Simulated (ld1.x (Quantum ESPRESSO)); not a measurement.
# Pseudopotential generation for Pd: ultrasoft, PBEsol

Do these settings give a usable potential? It is generated, then checked for transferability, scattering, ghosts and hardness.

The numbers are computed with ld1.x (Quantum ESPRESSO) 7.5 (PBEsol, scalar-relativistic, spin-unpolarised reference atom).

## (1) Starting point

Typed settings, in words:

```
element                 : palladium (Pd, Z = 46)
type                    : ultrasoft
frozen core             : [Kr]
valence charge          : 10
reference configuration : 4d10 5s0
partial waves           : 5s (bound, empty): rcut 1.60, rcutus 2.00 bohr; 5s channel at 0.25 Ry: rcut 1.60, rcutus 2.00 bohr; 5p channel at 0.45 Ry: rcut 1.15, rcutus 1.60 bohr; 4d (bound): rcut 1.30, rcutus 1.40 bohr; 4d channel at 3.8 Ry: rcut 1.30, rcutus 1.40 bohr; 4f channel at -0.15 Ry: rcut 1.45, rcutus 1.70 bohr; 4f channel at 0.4 Ry: rcut 1.45, rcutus 1.70 bohr
local potential         : all-electron potential smoothed inside 1.05 bohr (lloc = -2)
core correction         : a·sin(br)/r model core inside 1.20 bohr
augmentation charge     : built from norm-conserving waves at rcut, not smoothed further
```

An earlier all-electron run gives the scale for the radii.

All-electron outer shells of the reference configuration (PBEsol, scalar-relativistic, ld1.x):

| shell | level (eV) | outermost node (bohr) | outermost maximum (bohr) |
| --- | --- | --- | --- |
| 4p | -51.14 | 0.46 | 0.91 |
| 4d | -4.05 | 0.45 | 1.10 |
| 5s | -3.30 | 1.15 | 2.67 |
| 5p | -0.23 | 1.32 | 4.47 |

## (2) The generation run

Contents of Pd.in:

```
 &input
   title='Pd', zed=46., rel=1, dft='PBESOL', iswitch=3,
   config='[Kr] 4d10 4f-2 5s0 5p-2',
   nld=4, rlderiv=2.20, eminld=-2.0, emaxld=5.0, deld=0.02
 /
 &inputp
   pseudotype=3, tm=.true., lloc=-2, rcloc=1.05,
   nlcc=.true., rcore=1.20,
   file_pseudopw='Pd.UPF', file_wfcaegen='ae.wfc', file_wfcncgen='nc.wfc', file_beta='beta', file_chi='chi', file_wfcusgen='us.wfc'
 /
7
5S  1  0   0.00   0.00  1.60  2.00  0.0
5S  1  0   0.00   0.25  1.60  2.00  0.0
5P  2  1  -2.00   0.45  1.15  1.60  0.0
4D  3  2  10.00   0.00  1.30  1.40  0.0
4D  3  2   0.00   3.80  1.30  1.40  0.0
4F  4  3  -2.00  -0.15  1.45  1.70  0.0
4F  4  3  -2.00   0.40  1.45  1.70  0.0
 &test
   configts(1)='4d10 5s0'
 /
```

Run with:

```
$ ld1.x < Pd.in > Pd.out
```

What the program wrote to Pd.out (without the banner and most projector matrices):

```text
     Program LD1 v.7.5

     !!!!!!!!!!!!!!!!!!! WARNING !!!!!!!!!!!!!!!!!!!!!!!
     Message from routine ld1_readin:
     US requires at least two energies per channel 5P
     !!!!!!!!!!!!!!!!!!!!!!!!!!!!!!!!!!!!!!!!!!!!!!!!!!!
     --------------------------- All-electron run ----------------------------

     Pd
     scalar relativistic calculation

     atomic number is 46.00
     dft =PBESOL   lsd =0 sic =0 latt =0  beta=0.20 tr2=1.0E-14
     Exchange-correlation= PBESOL
                           (   1   4  10   8   0   0   0)
     mesh =1235 r(mesh) =  99.12271 a.u. xmin = -7.00 dx = 0.01250
     1 Ry =  13.60569312 eV, c = 137.03599908

     n l     nl                  e(Ry)          e(Ha)          e(eV)
     1 0     1S 1( 2.00)     -1775.1810      -887.5905    -24152.5680
     2 0     2S 1( 2.00)      -259.1910      -129.5955     -3526.4728
     2 1     2P 1( 6.00)      -232.4207      -116.2103     -3162.2446
     3 0     3S 1( 2.00)       -46.7061       -23.3530      -635.4688
     3 1     3P 1( 6.00)       -37.9083       -18.9542      -515.7688
     4 0     4S 1( 2.00)        -6.2656        -3.1328       -85.2473
     4 1     4P 1( 6.00)        -3.7588        -1.8794       -51.1404
     3 2     3D 1(10.00)       -23.9237       -11.9619      -325.4986
     4 2     4D 1(10.00)        -0.2977        -0.1488        -4.0500
     5 0     5S 1( 0.00)        -0.2423        -0.1211        -3.2962

     final scf error:  8.8E-15 reached in  26 iterations

     Etot =  -10086.867267 Ry,   -5043.433634 Ha, -137238.820611 eV

     Ekin =   10461.850967 Ry,    5230.925484 Ha,  142340.733761 eV
     Encl =  -24380.167815 Ry,  -12190.083907 Ha, -331709.081578 eV
     Eh   =    4114.305882 Ry,    2057.152941 Ha,   55977.983248 eV
     Exc  =    -282.856302 Ry,    -141.428151 Ha,   -3848.456042 eV

     normalization and overlap integrals

     s(1S/1S) =  1.000000  <r> =   0.0319  <r2> =    0.0014  r(max) =   0.0207
     s(2S/2S) =  1.000000  <r> =   0.1384  <r2> =    0.0226  r(max) =   0.1175
     s(2P/2P) =  1.000000  <r> =   0.1207  <r2> =    0.0178  r(max) =   0.0938
     s(3S/3S) =  1.000000  <r> =   0.3796  <r2> =    0.1648  r(max) =   0.3401
     s(3P/3P) =  1.000000  <r> =   0.3789  <r2> =    0.1668  r(max) =   0.3358
     s(4S/4S) =  1.000000  <r> =   0.9467  <r2> =    1.0170  r(max) =   0.8469
     s(4P/4P) =  1.000000  <r> =   1.0444  <r2> =    1.2538  r(max) =   0.9129
     s(3D/3D) =  1.000000  <r> =   0.3578  <r2> =    0.1527  r(max) =   0.2819
     s(4D/4D) =  1.000000  <r> =   1.5889  <r2> =    3.2425  r(max) =   1.1012
     s(5S/5S) =  1.000000  <r> =   3.4145  <r2> =   13.7121  r(max) =   2.6748

     ------------------------ End of All-electron run ------------------------

     --------------------- Generating US pseudopotential ---------------------

      Generating local potential from pseudized AE potential:
      Matching radius rcloc =   1.0500
      Enforcing V''(0)=0 (lloc=-2)

      Local pseudo, rcloc= 1.047 Estimated cut-off energy=    28.59 Ry

      Computing core charge for nlcc:

       r > 1.20 : true rho core
       r < 1.20 : rho core = a sin(br)/r    a=   9.98  b=   2.12

      Integrated core pseudo-charge :   8.12

      Wfc   5S  rcut= 1.602  Using Troullier-Martins method
      Wfc-us  5S rcutus= 2.006  Estimated cut-off energy=    29.54 Ry

      Wfc   5S  rcut= 1.602  Using Troullier-Martins method
      Wfc-us  5S rcutus= 2.006  Estimated cut-off energy=    10.41 Ry

      Wfc   5P  rcut= 1.158  Using Troullier-Martins method
      Wfc-us  5P rcutus= 1.602  Estimated cut-off energy=    60.68 Ry

      Wfc   4D  rcut= 1.312  Using Troullier-Martins method
      Wfc-us  4D rcutus= 1.414  Estimated cut-off energy=    56.84 Ry

      Wfc   4D  rcut= 1.312  Using Troullier-Martins method
      Wfc-us  4D rcutus= 1.414  Estimated cut-off energy=    82.47 Ry

      Wfc   4F  rcut= 1.450  Using Troullier-Martins method
      Wfc-us  4F rcutus= 1.684  Estimated cut-off energy=    49.37 Ry

      Wfc   4F  rcut= 1.450  Using Troullier-Martins method
      Wfc-us  4F rcutus= 1.684  Estimated cut-off energy=    49.84 Ry

     ------------------- End of pseudopotential generation -------------------

     [... the all-electron block is printed once more ...]


     Computing logarithmic derivative in   2.20368

       Warning: n=1, l=0 expected 0 nodes, found 1
       Setting wfc to zero for this iteration
       (This warning will only be printed once per wavefunction)

       Zero norm: self consistency problem; state:  2 (l=  0, j=0.0)
     Computing logarithmic derivative in   2.20368
     Computing the partial wave expansion
     R is outside the sphere for l=    0 j= 0.00
     R is outside the sphere for l=    0 j= 0.00
     R is outside the sphere for l=    1 j= 0.00
     R is outside the sphere for l=    2 j= 0.00
     R is outside the sphere for l=    2 j= 0.00
     R is outside the sphere for l=    3 j= 0.00
     R is outside the sphere for l=    3 j= 0.00

     ---------------------- Testing the pseudopotential ----------------------

     Pd
     scalar relativistic calculation

     atomic number is 46.00   valence charge is 10.00
     dft =PBESOL   lsd =0 sic =0 latt =0  beta=0.20 tr2=1.0E-14
     mesh =1235 r(mesh) =  99.12271 xmin = -7.00 dx = 0.01250

     n l     nl             e AE (Ry)        e PS (Ry)    De AE-PS (Ry)
     3 2     4D   1(10.00)       -0.29767       -0.29768        0.00000
     1 0     5S   1( 0.00)       -0.24226       -0.24226        0.00000

     eps = 9.7E-18  iter =  6

     Etot =  -10086.867267 Ry,   -5043.433634 Ha, -137238.820611 eV
     Etotps =   -70.705585 Ry,     -35.352793 Ha,    -961.998492 eV

     Ekin =      52.755670 Ry,      26.377835 Ha,     717.777461 eV
     Encl =    -161.582002 Ry,     -80.791001 Ha,   -2198.435136 eV
     Ehrt =      58.077934 Ry,      29.038967 Ha,     790.190554 eV
     Ecxc =     -25.281619 Ry,     -12.640810 Ha,    -343.973954 eV
     (Ecc =     -11.285437 Ry,      -5.642719 Ha,    -153.546198 eV)
     Epseu=       5.324432 Ry,       2.662216 Ha,      72.442584 eV

     ---------------------- End of pseudopotential test ----------------------
```

Run time: 2.6 s. Hardware: 1 thread, shared host. This counts the later configuration tests of the new file too.

Partial waves on a coarse radial grid (AE all-electron, PS pseudo):

```csv
r (bohr),5s AE,5s PS
0.100,0.1028,0.2331
0.200,-0.0841,0.4477
0.300,-0.1556,0.6270
0.400,-0.0565,0.7581
0.500,0.0871,0.8328
0.600,0.1963,0.8487
0.700,0.2469,0.8088
0.800,0.2429,0.7206
0.900,0.1985,0.5956
1.000,0.1289,0.4470
1.100,0.0466,0.2886
1.200,-0.0394,0.1326
1.300,-0.1234,-0.0112
1.400,-0.2017,-0.1363
1.500,-0.2726,-0.2398
1.600,-0.3352,-0.3221
1.700,-0.3895,-0.3860
1.800,-0.4358,-0.4355
1.900,-0.4746,-0.4747
2.000,-0.5065,-0.5065
2.100,-0.5321,-0.5321
2.200,-0.5521,-0.5521
2.300,-0.5671,-0.5671
2.400,-0.5776,-0.5776
2.500,-0.5843,-0.5843
2.600,-0.5876,-0.5876
```

## (3) Transferability test

Contents of Pd.test.in:

```
 &input
   title='Pd', zed=46., rel=1, dft='PBESOL', iswitch=2,
   config='[Kr] 4d10 4f-2 5s0 5p-2'
 /
 &test
   file_pseudo='Pd.UPF', nconf=8,
   configts(1)='4d10 5s0',
   configts(2)='4d9 5s0',
   configts(3)='4d8 5s0',
   configts(4)='4d7 5s0',
   configts(5)='4d8 5s1',
   configts(6)='4d9 5s1',
   configts(7)='4d6 5s0',
   configts(8)='4d9.5 5s0'
 /
```

Run with:

```
$ ld1.x < Pd.test.in > Pd.test.out
```

Pd.test.out, the pseudopotential blocks, each with the warnings that came before it, cut to the lines that bear on the results:

```text
     Warning: n=1, l=0 expected 0 nodes, found 1
     ---------------------- Testing the pseudopotential ----------------------

     Pd
     scalar relativistic calculation

     atomic number is 46.00   valence charge is 10.00
     dft =PBESOL   lsd =0 sic =0 latt =0  beta=0.20 tr2=1.0E-14
     mesh =1235 r(mesh) =  99.12271 xmin = -7.00 dx = 0.01250

     n l     nl             e AE (Ry)        e PS (Ry)    De AE-PS (Ry)
     3 2     4D   1(10.00)       -0.29767       -0.29768        0.00000
     1 0     5S   1( 0.00)       -0.24226       -0.24226        0.00000

     eps = 9.6E-18  iter =  6

     Etot =  -10086.867267 Ry,   -5043.433634 Ha, -137238.820611 eV
     Etotps =   -70.705585 Ry,     -35.352793 Ha,    -961.998492 eV

     Ekin =      52.755670 Ry,      26.377835 Ha,     717.777461 eV
     Encl =    -161.582002 Ry,     -80.791001 Ha,   -2198.435136 eV
     Ehrt =      58.077934 Ry,      29.038967 Ha,     790.190554 eV
     Ecxc =     -25.281619 Ry,     -12.640810 Ha,    -343.973954 eV
     (Ecc =     -11.285437 Ry,      -5.642719 Ha,    -153.546198 eV)
     Epseu=       5.324432 Ry,       2.662216 Ha,      72.442584 eV

     ---------------------- End of pseudopotential test ----------------------

     ---------------------- Testing the pseudopotential ----------------------

     Pd
     [...]
     n l     nl             e AE (Ry)        e PS (Ry)    De AE-PS (Ry)
     3 2     4D   1( 9.00)       -1.07438       -1.05683       -0.01755  !
     1 0     5S   1( 0.00)       -0.80812       -0.80812        0.00000

     eps = 2.8E-15  iter = 15

     Etot =  -10086.196958 Ry,   -5043.098479 Ha, -137229.700583 eV
     Etotps =   -70.042825 Ry,     -35.021412 Ha,    -952.981176 eV
     dEtot_ae =       0.670310 Ry
     dEtot_ps =       0.662760 Ry,   Delta E=       0.007549 Ry

     [...]
     ---------------------- End of pseudopotential test ----------------------

     Warning: n=3, l=2 expected 0 nodes, found 1
     ---------------------- Testing the pseudopotential ----------------------

     Pd
     [...]
     n l     nl             e AE (Ry)        e PS (Ry)    De AE-PS (Ry)
     3 2     4D   1( 8.00)       -2.00795       -1.94769       -0.06026  !
     1 0     5S   1( 0.00)       -1.48215       -1.48215        0.00000

     eps = 7.7E-15  iter = 18

     Etot =  -10084.666889 Ry,   -5042.333444 Ha, -137208.882937 eV
     Etotps =   -68.550537 Ry,     -34.275269 Ha,    -932.677574 eV
     dEtot_ae =       2.200378 Ry
     dEtot_ps =       2.155048 Ry,   Delta E=       0.045331 Ry

     [...]
     ---------------------- End of pseudopotential test ----------------------
```

5 tests gave no usable energy difference (4d7 5s0; 4d8 5s1; 4d9 5s1; 4d6 5s0; others); the test run stopped with "negative rho".

The tests as a table, with energies relative to 4d10 5s0. A star marks tests that logged a warning. The frozen-core shift comes from a second all-electron run, not shown, with the core orbitals held at their reference shape; it is that run's ΔE less the relaxed one.

```csv
valence configuration,charge,ΔE all-electron (eV),error AE − PS (meV),frozen-core shift (meV)
4d9 5s0,+1,9.120,+103,+17
4d8 5s0 *,+2,29.938,+617,+149
```

## (4) Logarithmic derivatives

Taken from the files of the generation run. The phase is arctan(r·u′/u) with u = r·R, unwrapped, with energies in Ry. A pole is an energy at which the radial function vanishes at the test radius. The pseudo phase is shifted by a multiple of π to meet the all-electron one at the reference energy. Levels narrower than the energy grid can be missing from the poles. Left out: s, d, where the overlap operator is not positive , so their phases aren't trusted. The last column is the largest difference on the grid between −1 and +1 Ry.

| channel | radius (bohr) | reference (Ry) | poles AE | poles PS | window around the reference with phases within 0.05 rad (Ry) | largest difference near zero (rad) |
| --- | --- | --- | --- | --- | --- | --- |
| p | 2.20 | 0.45 | none | 4.84 | below 1.4 | 0.008 |
| f | 2.20 | -0.15 | 4.54 | 4.57 | the whole range | 0.000 |

Phases (rad) along the scan:

```csv
E (Ry),p AE,p PS,f AE,f PS
-2.00,1.310,1.288,1.336,1.336
-1.52,1.272,1.256,1.320,1.320
-1.04,1.226,1.215,1.300,1.300
-0.56,1.164,1.158,1.275,1.275
-0.08,1.073,1.071,1.242,1.242
0.40,0.926,0.926,1.196,1.196
0.88,0.655,0.649,1.128,1.128
1.36,0.137,0.093,1.014,1.014
1.84,-0.531,-0.619,0.789,0.789
2.32,-0.965,-1.048,0.245,0.245
2.80,-1.190,-1.261,-0.663,-0.662
3.28,-1.316,-1.381,-1.174,-1.172
3.76,-1.396,-1.459,-1.394,-1.391
4.24,-1.452,-1.515,-1.515,-1.511
4.72,-1.493,-1.560,-1.600,-1.594
```

## (5) Cutoff and ghost test in a Bessel basis

This step uses the generator's waves and projectors in a separate script. Basis: spherical Bessel functions vanishing at 20 bohr, q² up to the cutoff; potential fixed at the reference.

No cutoffs are read. The overlap operator is not positive in s, d (lowest eigenvalue -0.572), so the test is not defined there. Ghost test: ghost state, bound below the all-electron valence or empty levels of the same l: p at -87.3 eV (s, d not tested).

## (6) What came out

| quantity | value |
| --- | --- |
| cutoffs | not determined |
| bound ghosts | p at -87.26 eV |
| largest test error (AE − PS) | +617 meV, for 4d8 5s0 (one of 2 tests with a warning) (5 tests unsolved) |
| largest phase difference near zero energy, channels read | 0.008 rad |
| lowest eigenvalue of the overlap (Bessel basis) | -0.572 (d) |

**Reading.** A bound ghost (p) makes it unfit for use: electrons can fall into a state that the atom doesn't have. The overlap operator is not positive definite in s, d, so a plane-wave run would break down once the basis is large enough. The worst unpolarised test, 4d8 5s0, is off by 617 meV on 29.9 eV; by total energies transferability rates as poor. Freezing the core alone would shift it much less, so the error comes from the pseudisation. The test run broke off, so later configurations gave nothing; the verdict rests on few tests. No cutoffs are read. Near zero energy the phases of the channels with partial waves that could be evaluated agree within 0.008 rad. All of this concerns the isolated atom, not yet a solid.
